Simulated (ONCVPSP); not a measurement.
# Pseudopotential generation for Co: ONCV, LDA (Perdew-Wang 92)

Task: generate the file, and judge it by its errors in other configurations, its logarithmic derivatives, its ghosts and its cutoff.

The numbers are computed with ONCVPSP 4.0.1.1 (patched build) (LDA (Perdew-Wang 92), scalar-relativistic, spin-unpolarised reference atom).

## 1. The design

Typed settings, in words:

* element: cobalt (Co, Z = 27)
* type: optimised norm-conserving Vanderbilt (ONCV)
* frozen core: [Ar]
* valence charge: 9
* reference configuration: 3d7 4s2
* partial waves: 4s: rc 2.30 bohr, ncon 4, nbas 7, qcut 2.4 1/bohr, 3 projectors, debl 1.8 Ha; p scattering state at 0.21 Ha: rc 2.20 bohr, ncon 4, nbas 9, qcut 4.4 1/bohr, 2 projectors, debl 2.5 Ha; 3d: rc 1.00 bohr, ncon 5, nbas 10, qcut 13.1 1/bohr, 2 projectors, debl 3 Ha
* local potential: polynomial inside 0.75 bohr (lpopt 5, dvloc0 4 Ha)
* core correction: not asked for

The outer shells as boxes (Hund's rule for the drawing; the calculation is spin-unpolarised):

```
[Ar] core
3d [↑↓][↑↓][↑ ][↑ ][↑ ]
4s [↑↓]
```

The nodes and maxima of the atom's own shells, from an earlier all-electron run, set the scale for the radii.

All-electron outer shells of the reference configuration (LDA (PZ), scalar-relativistic, ld1.x):

```tsv
shell	level (eV)	outermost node (bohr)	outermost maximum (bohr)
3p	-65.51	0.28	0.68
3d	-8.46	–	0.66
4s	-5.68	0.96	2.29
4p	-1.39	1.05	3.21
```

## 2. Generation

Co.dat reads:

```
# ATOM AND REFERENCE CONFIGURATION
# atsym  z   nc   nv     iexc    psfile
  Co 27.00    5    2  -001012      upf
#
#   n    l    f
    1    0    2.00
    2    0    2.00
    2    1    6.00
    3    0    2.00
    3    1    6.00
    3    2    7.00
    4    0    2.00
#
# PSEUDOPOTENTIAL AND OPTIMIZATION
# lmax
    2
#
#   l,   rc,      ep,       ncon, nbas, qcut
    0    2.30    0.00    4    7    2.40
    1    2.20    0.21    4    9    4.40
    2    1.00    0.00    5   10   13.10
#
# LOCAL POTENTIAL
# lloc, lpopt,  rc(5),   dvloc0
    4    5    0.75    4.00
#
# VANDERBILT-KLEINMAN-BYLANDER PROJECTORs
# l, nproj, debl
    0    3    1.80
    1    2    2.50
    2    2    3.00
#
# MODEL CORE CHARGE
# icmod, fcfact, rcfact
    0    0.00    0.00
#
# LOG DERIVATIVE ANALYSIS
# epsh1, epsh2, depsh
   -2.00    5.00    0.02
#
# OUTPUT GRID
# rlmax, drl
    6.00    0.01
#
# TEST CONFIGURATIONS
# ncnf
    4
# nvcnf
#   n    l    f
    2
    3    2    7.00
    4    0    1.00
#
    2
    3    2    7.00
    4    0    0.00
#
    2
    3    2    6.00
    4    0    0.00
#
    2
    3    2    7.50
    4    0    1.50
#
```

Command:

```sh
$ oncvpsp.x < Co.dat > Co.out
```

The output, Co.out (without the consistency checks and plot data):

```text
ONCVPSP  (Optimized Norm-Conservinng Vanderbilt PSeudopotential)
scalar-relativistic version 4.0.1.1, modified

#   n    l    f        energy (Ha)
    1    0    2.00    -2.7843962E+02
    2    0    2.00    -3.2967196E+01
    2    1    6.00    -2.8276502E+01
    3    0    2.00    -3.7437557E+00
    3    1    6.00    -2.4076513E+00
    3    2    7.00    -3.1094340E-01
    4    0    2.00    -2.0850416E-01

Reference configufation results
  iterations    30
  all-electron total energy (Ha)   -1.39077762D+03

Begin loop to  construct optimized pseudo wave functions
and semi-local pseudopoentials for all angular momenta

   Wellstate for l =  0  n =  6
     eigenvalue =   1.5915
     asymptotic potential =   2.0915
     half-point radius =  4.7005

   Wellstate for l =  0  n =  7
     eigenvalue =   3.3915
     asymptotic potential =   3.8915
     half-point radius =  4.3466

Calculating optimized projector #   1

 for l=   0

    Fraction of norm inside rc  0.345783
    Optimizing pswf for qcut=   2.40 a_B^-1,  ecut=   2.88 Ha
    Residual kinetic energy error=  6.40D-03 Ha

    Energy error per electron        Cutoff
         Ha          eV             Ha
         0.01000     0.27211        2.42
         0.00100     0.02721       10.05
         0.00010     0.00272       21.26
         0.00001     0.00027       25.07

Calculating optimized projector #   2

 for l=   0

    Fraction of norm inside rc  0.133443
    Optimizing pswf for qcut=   2.40 a_B^-1,  ecut=   2.88 Ha
    Residual kinetic energy error=  1.13D-01 Ha

    Energy error per electron        Cutoff
         Ha          eV             Ha
         0.01000     0.27211        5.19
         0.00100     0.02721       17.97
         0.00010     0.00272       25.10
         0.00001     0.00027       28.96

Calculating optimized projector #   3

 for l=   0

    Fraction of norm inside rc  0.128559
    Optimizing pswf for qcut=   2.40 a_B^-1,  ecut=   2.88 Ha
    Residual kinetic energy error=  2.98D-01 Ha

    Energy error per electron        Cutoff
         Ha          eV             Ha
         0.01000     0.27211       10.88
         0.00100     0.02721       32.73
         0.00010     0.00272       43.03
         0.00001     0.00027       48.75

WARNING wellstate: moderately localized bound state found for n= 4 l=  1
WARNING scattering state with energy  0.05000000
WARNING will be used for the first projector

   Wellstate for l =  1  n =  4
     eigenvalue =   0.0500
     asymptotic potential =   0.5500
     half-point radius =  4.4527

   Wellstate for l =  1  n =  6
     eigenvalue =   2.5500
     asymptotic potential =   3.0500
     half-point radius =  3.9879

Calculating optimized projector #   1

 for l=   1

    Fraction of norm inside rc  0.239797
    Optimizing pswf for qcut=   4.40 a_B^-1,  ecut=   9.68 Ha
    Residual kinetic energy error=  4.12D-06 Ha

    Energy error per electron        Cutoff
         Ha          eV             Ha
         0.01000     0.27211        1.21
         0.00100     0.02721        4.33
         0.00010     0.00272        6.41
         0.00001     0.00027        8.10

Calculating optimized projector #   2

 for l=   1

    Fraction of norm inside rc  0.151465
    Optimizing pswf for qcut=   4.40 a_B^-1,  ecut=   9.68 Ha
    Residual kinetic energy error=  1.19D-03 Ha

    Energy error per electron        Cutoff
         Ha          eV             Ha
         0.01000     0.27211        6.48
         0.00100     0.02721       11.31
         0.00010     0.00272       67.24
         0.00001     0.00027       77.29

   Wellstate for l =  2  n =  5
     eigenvalue =   2.6891
     asymptotic potential =   3.1891
     half-point radius =  2.9787

Calculating optimized projector #   1

 for l=   2

    Fraction of norm inside rc  0.562736
    Optimizing pswf for qcut=  13.12 a_B^-1,  ecut=  86.05 Ha
    Residual kinetic energy error=  5.85D-04 Ha

    Energy error per electron        Cutoff
         Ha          eV             Ha
         0.01000     0.27211       69.09
         0.00100     0.02721       82.49
         0.00010     0.00272      254.89
         0.00001     0.00027      379.35

Calculating optimized projector #   2

 for l=   2

    Fraction of norm inside rc  0.062323
    Optimizing pswf for qcut=  13.12 a_B^-1,  ecut=  86.05 Ha
    Residual kinetic energy error=  4.32D-04 Ha

    Energy error per electron        Cutoff
         Ha          eV             Ha
         0.01000     0.27211       65.45
         0.00100     0.02721       80.93
         0.00010     0.00272      122.21
         0.00001     0.00027      289.82

Construct Vanderbilt / Kleinmman-Bylander projectors

B matrix Hermiticity error, ll=   0
   1   2   -7.0323E-05
   1   3    1.1162E-04
   2   3    7.8645E-05

  Orthonormal projector coefficients  1.5288E+01  3.6690E+00  8.3753E-01

B matrix Hermiticity error, ll=   1
   1   2   -1.0360E-04

  Orthonormal projector coefficients  5.9305E+00  5.2591E-01

B matrix Hermiticity error, ll=   2
   1   2   -3.2289E-04

  Orthonormal projector coefficients -1.3546E+01 -4.3885E+00

Pseudoatom total energy  -28.655238

Diagnostic tests using Vanderbilt-Kleinman-Bylander pseudopotentials
  1 or more projectors used as specified by nproj input data

   l    rcore       rmatch      e in        delta e   norm test  slope test

   0   2.3027481   2.3726645  -0.2085042  -0.0000006   1.0000226   1.0000531
   0   2.3027481   2.3726645   1.5914958   0.0000034   1.0001556   1.0001556
   0   2.3027481   2.3726645   3.3914958   0.0000600   1.0001875   1.0001875

   1   2.2083127   2.2753618   0.0500000   0.0000016   1.0000286   1.0000286
   1   2.2083127   2.2753618   2.5500000   0.0000072   1.0000760   1.0000760

   2   1.0025986   1.0330397  -0.3109434   0.0000013   1.0001176   1.0001156
   2   1.0025986   1.0330397   2.6890566  -0.0000039   1.0003938   1.0003938

 Testing for bound ghosts
   n   l    E NL Schr. Eq   E Basis Diag.   E Cutoff

       0                       -0.882977     49.15  WARNING - GHOST(-)
   1   0       -0.208505       -0.204347     49.15

   2   1       -0.050969       -0.019958     80.53

   3   2       -0.310942       -0.286251    550.89

 Testing for highly-localized positive-energy ghosts
       l    <radius>/rc     E Basis Diag.   E Cutoff

       1        0.285216        1.557785     80.53  WARNING - GHOST(+)

Test configuration 0

   n   l     f        eae           eps        diff
   1   0  2.0000 -278.43961764
   2   0  2.0000  -32.96719592
   2   1  6.0000  -28.27650171
   3   0  2.0000   -3.74375572
   3   1  6.0000   -2.40765133
   3   2  7.0000   -0.31094340   -0.31094214    1.26D-06
   4   0  2.0000   -0.20850416   -0.20850472   -5.69D-07

    Total energies and differences
      AE_ref= -1.39077762D+03  AE_tst= -1.39077762D+03  dif=  0.00D+00
      PS_ref= -2.86552379D+01  PS_tst= -2.86552379D+01  dif= -5.33D-14
      PSP excitation error=  5.33D-14

Test configuration 1

   n   l     f        eae           eps        diff
   1   0  2.0000 -278.76873356
   2   0  2.0000  -33.28926021
   2   1  6.0000  -28.59917884
   3   0  2.0000   -4.07085381
   3   1  6.0000   -2.73511712
   3   2  7.0000   -0.63530746   -0.63360093    1.71D-03
   4   0  1.0000   -0.48042691   -0.48045624   -2.93D-05

    Total energies and differences
      AE_ref= -1.39077762D+03  AE_tst= -1.39043626D+03  dif=  3.41D-01
      PS_ref= -2.86552379D+01  PS_tst= -2.83138169D+01  dif=  3.41D-01
      PSP excitation error= -6.42D-05

Test configuration 2

   n   l     f        eae           eps        diff
   1   0  2.0000 -279.15070235
   2   0  2.0000  -33.66025973
   2   1  6.0000  -28.97112778
   3   0  2.0000   -4.44798890
   3   1  6.0000   -3.11245936
   3   2  7.0000   -1.00676468   -1.00189702    4.87D-03

    Total energies and differences
      AE_ref= -1.39077762D+03  AE_tst= -1.38980865D+03  dif=  9.69D-01
      PS_ref= -2.86552379D+01  PS_tst= -2.76863226D+01  dif=  9.69D-01
      PSP excitation error=  5.36D-05

Test configuration 3

   n   l     f        eae           eps        diff
   1   0  2.0000 -279.88273275
   2   0  2.0000  -34.41401654
   2   1  6.0000  -29.72276643
   3   0  2.0000   -5.15475253
   3   1  6.0000   -3.81085402
   3   2  6.0000   -1.67140736   -1.67668182   -5.27D-03

    Total energies and differences
      AE_ref= -1.39077762D+03  AE_tst= -1.38847857D+03  dif=  2.30D+00
      PS_ref= -2.86552379D+01  PS_tst= -2.63571160D+01  dif=  2.30D+00
      PSP excitation error=  9.29D-04

Test configuration 4

   n   l     f        eae           eps        diff
   1   0  2.0000 -278.34475435
   2   0  2.0000  -32.86055961
   2   1  6.0000  -28.17104747
   3   0  2.0000   -3.64890839
   3   1  6.0000   -2.31541044
   3   2  7.5000   -0.23170755   -0.22964489    2.06D-03
   4   0  1.5000   -0.18772930   -0.18848105   -7.52D-04

    Total energies and differences
      AE_ref= -1.39077762D+03  AE_tst= -1.39081380D+03  dif= -3.62D-02
      PS_ref= -2.86552379D+01  PS_tst= -2.86906156D+01  dif= -3.54D-02
      PSP excitation error= -8.02D-04
```

It took 3.9 s on 1 thread of Neoverse-V2, shared host.

The projector energies used in the p channel were 0.050, 2.550 Ha; the program set a typed value aside.

All-electron and pseudo partial waves u(r) = r·R(r), from the program's wave files:

| r (bohr) | 3d AE | 3d PS | 4s AE | 4s PS |
| --- | --- | --- | --- | --- |
| 0.115 | 0.1110 | 0.0349 | 0.1114 | 0.0174 |
| 0.230 | 0.4015 | 0.2264 | 0.1261 | 0.0371 |
| 0.345 | 0.6745 | 0.5586 | -0.0713 | 0.0606 |
| 0.460 | 0.8517 | 0.8625 | -0.2276 | 0.0879 |
| 0.575 | 0.9347 | 1.0062 | -0.2782 | 0.1183 |
| 0.690 | 0.9497 | 0.9973 | -0.2421 | 0.1503 |
| 0.805 | 0.9229 | 0.9311 | -0.1537 | 0.1831 |
| 0.920 | 0.8734 | 0.8733 | -0.0415 | 0.2169 |
| 1.035 | 0.8133 | 0.8132 | 0.0758 | 0.2531 |
| 1.150 | 0.7498 | 0.7497 | 0.1874 | 0.2935 |
| 1.265 | 0.6869 | 0.6869 | 0.2877 | 0.3392 |
| 1.380 | 0.6268 | 0.6268 | 0.3743 | 0.3899 |
| 1.495 | 0.5706 | 0.5705 | 0.4467 | 0.4433 |
| 1.610 | 0.5186 | 0.5185 | 0.5055 | 0.4955 |
| 1.725 | 0.4710 | 0.4709 | 0.5517 | 0.5426 |
| 1.840 | 0.4275 | 0.4275 | 0.5866 | 0.5811 |
| 1.955 | 0.3881 | 0.3880 | 0.6116 | 0.6093 |
| 2.070 | 0.3523 | 0.3522 | 0.6280 | 0.6275 |
| 2.185 | 0.3198 | 0.3198 | 0.6371 | 0.6370 |
| 2.300 | 0.2904 | 0.2904 | 0.6399 | 0.6399 |
| 2.415 | 0.2638 | 0.2638 | 0.6375 | 0.6375 |
| 2.530 | 0.2397 | 0.2397 | 0.6307 | 0.6307 |
| 2.645 | 0.2178 | 0.2178 | 0.6204 | 0.6204 |
| 2.760 | 0.1980 | 0.1980 | 0.6071 | 0.6071 |
| 2.875 | 0.1800 | 0.1800 | 0.5915 | 0.5915 |
| 2.990 | 0.1637 | 0.1637 | 0.5741 | 0.5741 |

## 3. Transferability, from the output's test configurations

Energies count from the reference configuration 3d7 4s2; the error is all-electron less pseudo.

| valence configuration | charge | ΔE all-electron (eV) | error AE − PS (meV) |
| --- | --- | --- | --- |
| 3d7 4s1 | +1 | 9.289 | -1.7 |
| 3d7 4s0 | +2 | 26.367 | +1.5 |
| 3d6 4s0 | +3 | 62.560 | +25 |
| 3d7.5 4s1.5 | 0 | -0.984 | -22 |

## 4. Scattering by logarithmic derivatives

Taken from the files of the generation run. The phase is arctan(r·R′/R) of the radial function R, unwrapped, with energies in Ha. A pole is an energy at which the radial function vanishes at the test radius. The pseudo phase is shifted by a multiple of π to meet the all-electron one at the reference energy. Levels narrower than the energy grid can be missing from the poles. The last column is the largest difference on the grid between −0.5 and +0.5 Ha.

| channel | radius (bohr) | reference (Ha) | poles AE | poles PS | window around the reference with phases within 0.05 rad (Ha) | largest difference near zero (rad) |
| --- | --- | --- | --- | --- | --- | --- |
| s | 2.33 | -0.21 | 1.10 | -0.89, 1.10 | above -0.9 | 0.000 |
| p | 2.23 | 0.05 | 1.93 | 1.53, 1.94 | below 1.5 | 0.005 |
| d | 1.01 | -0.31 | 2.15 | 2.15 | the whole range | 0.000 |

Phases (rad) along the scan:

| E (Ha) | p AE | p PS | d AE | d PS |
| --- | --- | --- | --- | --- |
| -1.98 | 1.290 | 1.262 | 0.197 | 0.197 |
| -1.62 | 1.232 | 1.215 | -0.092 | -0.092 |
| -1.26 | 1.156 | 1.145 | -0.405 | -0.405 |
| -0.90 | 1.034 | 1.025 | -0.689 | -0.689 |
| -0.54 | 0.792 | 0.785 | -0.916 | -0.916 |
| -0.18 | 0.220 | 0.217 | -1.086 | -1.086 |
| 0.18 | -0.653 | -0.654 | -1.213 | -1.213 |
| 0.54 | -1.127 | -1.130 | -1.311 | -1.311 |
| 0.90 | -1.334 | -1.339 | -1.388 | -1.388 |
| 1.26 | -1.446 | -1.455 | -1.451 | -1.451 |
| 1.62 | -1.520 | -4.637 | -1.505 | -1.505 |
| 1.98 | -1.578 | -4.718 | -1.551 | -1.551 |
| 2.34 | -1.631 | -4.772 | -1.592 | -1.592 |
| 2.70 | -1.687 | -4.829 | -1.631 | -1.631 |
| 3.06 | -1.759 | -4.900 | -1.667 | -1.667 |
| 3.42 | -1.873 | -5.013 | -1.703 | -1.703 |
| 3.78 | -2.118 | -5.259 | -1.740 | -1.740 |
| 4.14 | -2.893 | -6.074 | -1.777 | -1.777 |
| 4.50 | -3.975 | -7.169 | -1.817 | -1.817 |
| 4.86 | -4.336 | -7.511 | -1.861 | -1.861 |

## 5. Convergence and ghost test

From the same output: the cutoffs (Ha) at which the residual kinetic energy of the hardest occupied pseudo-wave falls to 1 and 0.1 mHa per electron are 82 Ha and 255 Ha.

The program's own ghost test: GHOST(-) flagged for s at -24.0 eV; GHOST(+) flagged for p at 42.4 eV.

Cutoff (Ha) at which the first wave of each channel reaches a given error (Ha per electron):

| error | s | p | d |
| --- | --- | --- | --- |
| 1.0e-02 | 2.4 | 1.2 | 69.1 |
| 3.2e-03 | 4.0 | 2.5 | 75.8 |
| 1.0e-03 | 10.1 | 4.3 | 82.5 |
| 3.2e-04 | 18.5 | 5.5 | 113.1 |
| 1.0e-04 | 21.3 | 6.4 | 254.9 |
| 3.2e-05 | 23.0 | 7.2 | 353.6 |
| 1.0e-05 | 25.1 | 8.1 | 379.4 |

## 6. Summary of results

| quantity | value |
| --- | --- |
| cutoffs for 1 and 0.1 mHa per electron, occupied waves | 82 Ha and 255 Ha |
| bound ghosts | s at -24.03 eV |
| GHOST(+) flags | p at 42 eV |
| largest test error (AE − PS) | +25 meV, for 3d6 4s0 |
| largest phase difference near zero energy, channels read | 0.005 rad |
| projector energies reset by the program | p: 0.050, 2.550 Ha |

What this shows: A bound ghost (s) makes it unfit for use: electrons can fall into a state that the atom doesn't have. The worst unpolarised test, 3d6 4s0, is off by 25 meV on 62.6 eV; by total energies transferability rates as fair. That test lies far up in energy; among those under 40 eV, nearer to bonding, the largest error is 22 meV. It counts as very hard, with 82 Ha needed at the looser tolerance. The tighter tolerance needs 255 Ha, and converged work needs a cutoff nearer that. At the looser tolerance the 3d wave is the slowest; 4s needs 10 Ha. Near zero energy the phases of the channels with partial waves agree within 0.005 rad. The program also flags highly localised states, GHOST(+) (p). These are tests on the free atom; a crystal test is still owed.
